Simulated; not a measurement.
# revPBE/6-31G(d) (spherical functions) run of CHClFNOSi (SMILES O=C=N[SiH](F)Cl)

What is the vertical ionisation energy of CHClFNOSi at revPBE/6-31G* (spherical functions)? 

The calculation is run with an electronic-structure code.

144 further runs of the same task are left out: 144 set aside as unsound or not needed. Runs told in other sessions of the task aren't counted.

**1. Starting point**

The species is CHClFNOSi (7 atoms), meant as a singlet with charge 0. As SMILES, `O=C=N[SiH](F)Cl`. Geometry: relaxed at PBE0-D4/def2-TZVP. This is one conformer, not always the lowest.

Bond lengths: O1–C2 1.159 Å, C2–N3 1.198 Å, N3–Si4 1.686 Å, Si4–F5 1.581 Å, Si4–Cl6 2.029 Å, Si4–H7 1.466 Å. Angles: O1–C2–N3 177.6°, C2–N3–Si4 156.6°, N3–Si4–F5 108.1°, N3–Si4–Cl6 110.5°, F5–Si4–Cl6 108.3°, N3–Si4–H7 110.6°, F5–Si4–H7 109.0°, Cl6–Si4–H7 110.3°.

**2. A single-point energy at revPBE/6-31G(d) (spherical functions)**

Contents of run.yaml:

```yaml
crystal:
  periodic: [false, false, false]
  atoms:
    - {symbol: O, position_ang: [0.815200, -2.357500, 1.658700]}
    - {symbol: C, position_ang: [0.512200, -1.559700, 0.874600]}
    - {symbol: "N", position_ang: [0.199300, -0.771000, 0.028300]}
    - {symbol: Si, position_ang: [-0.274200, 0.722000, -0.596700]}
    - {symbol: F, position_ang: [0.917700, 1.292700, -1.464400]}
    - {symbol: Cl, position_ang: [-0.652900, 2.033600, 0.904000]}
    - {symbol: H, position_ang: [-1.456100, 0.571700, -1.450200]}
basis:
  gaussian: {orbitals: 6-31G_st_-spherical.json}
hamiltonian: {xc: {name: revPBE}}
accuracy: high
output: {orbitals: {seedname: orbitals}}
```

The basis set 6-31G* is read from a file made from the Basis Set Exchange's data (not shown).

Command:

```
$ dft run run.yaml --threads 1 --pin off --max-ram 3480MiB --events-out events.jsonl --progress --plain --runs-dir runs
```

Log:

```text
Warning: RAYON_NUM_THREADS=1 ignored (pool sized by the plan → 1); use --threads N
Functional definition: revPBE
  name "revPBE"
  parameter kappa = 1.245
  parameter beta = 0.06672455060314922
  exchange = pbe_x(kappa = kappa, mu = beta*pi^2/3)
  correlation = pbe_c(beta = beta)
1979 factors; integrals over basis functions are off by at most 6.2e-9 eV
mean field evaluation 1: about -27696.8543 eV, gradient 6.2e1 eV
mean field evaluation 2: about -27682.7951 eV, gradient 1.0e2 eV
mean field evaluation 4: about -27703.6234 eV, gradient 1.1e1 eV
mean field evaluation 8: about -27703.8695 eV, gradient 6.6e-1 eV
mean field evaluation 16: about -27703.8707 eV, gradient 5.8e-5 eV
mean field -27703.87069363 eV, -1018.0984696327 hartree, gradient 7.7e-8 eV, S^2 0.000000; 0 other end points of the search recorded, 0 dependent functions left out
reference -27703.87069757 eV, -1018.0984697778 hartree; 31, 31 occupied and 63, 63 virtual orbitals, 1979 factors
Total energy: -27703.87069757 eV, -1018.0984697778 hartree
```

Wall time 6.9 s (1 thread of Arm Neoverse V2, shared host); peak memory 0.23 GiB.

**3. The doublet cation**

Contents of in.yaml:

```yaml
crystal:
  periodic: [false, false, false]
  atoms:
    - {symbol: O, position_ang: [0.815200, -2.357500, 1.658700]}
    - {symbol: C, position_ang: [0.512200, -1.559700, 0.874600]}
    - {symbol: N, position_ang: [0.199300, -0.771000, 0.028300]}
    - {symbol: Si, position_ang: [-0.274200, 0.722000, -0.596700]}
    - {symbol: F, position_ang: [0.917700, 1.292700, -1.464400]}
    - {symbol: Cl, position_ang: [-0.652900, 2.033600, 0.904000]}
    - {symbol: H, position_ang: [-1.456100, 0.571700, -1.450200]}
basis:
  gaussian:
    orbitals: 6-31G_st_-spherical.json
hamiltonian:
  xc: {name: revPBE}
output: {orbitals: {seedname: orbitals}}
magnetization:
  spin_polarized: true
  initial_magnetization: 1
total_charge: 1
accuracy: high
```

The basis set 6-31G* is read from a file made from the Basis Set Exchange's data (not shown).

Command:

```
$ dft run in.yaml --threads 1 --pin off --max-ram 3480MiB --events-out events.jsonl --progress --plain --runs-dir runs
```

Log, shortened:

```text
Warning: RAYON_NUM_THREADS=1 ignored (pool sized by the plan → 1); use --threads N
[... 6 set-up lines as earlier in the session ...]
1979 factors; integrals over basis functions are off by at most 6.2e-9 eV
mean field evaluation 1: about -27676.8212 eV, gradient 6.3e1 eV
mean field evaluation 2: about -27589.1654 eV, gradient 1.5e2 eV
mean field evaluation 4: about -27682.6630 eV, gradient 4.4e1 eV
mean field evaluation 8: about -27692.9155 eV, gradient 3.3e0 eV
mean field evaluation 16: about -27692.9972 eV, gradient 2.4e-2 eV
mean field evaluation 32: about -27692.9972 eV, gradient 8.4e-8 eV
mean field evaluation 64: about -27692.8361 eV, gradient 8.2e-1 eV
mean field -27692.99722509 eV, -1017.6988770345 hartree, gradient 2.5e-8 eV, S^2 0.753554; 8 other end points of the search recorded, 0 dependent functions left out
reference -27692.99722905 eV, -1017.6988771798 hartree; 31, 30 occupied and 63, 64 virtual orbitals, 1979 factors
Total energy: -27692.99722905 eV, -1017.6988771798 hartree
```

Wall time 24 s (1 thread of Arm Neoverse V2, shared host); peak memory 0.31 GiB.

**4. Outcome**

At revPBE/6-31G* (spherical functions):

```
                                          quantity           value
                   singlet CHClFNOSi: total energy  -1018.09847 Eh
                    singlet CHClFNOSi: HOMO energy        -7.72 eV
                    singlet CHClFNOSi: LUMO energy        -0.91 eV
                  singlet CHClFNOSi: HOMO–LUMO gap         6.81 eV
                      doublet cation: total energy  -1017.69888 Eh
doublet cation: HOMO energy (highest over α and β)       -14.11 eV
 doublet cation: LUMO energy (lowest over α and β)       -13.94 eV
                              doublet cation: ⟨S²⟩           0.754
vertical ionisation energy (to the doublet cation)       10.873 eV
```

The vertical ionisation energy comes to 10.87 eV (1049 kJ/mol). −ε(HOMO) before ionisation, 7.72 eV, is 3.15 eV below this ionisation energy.
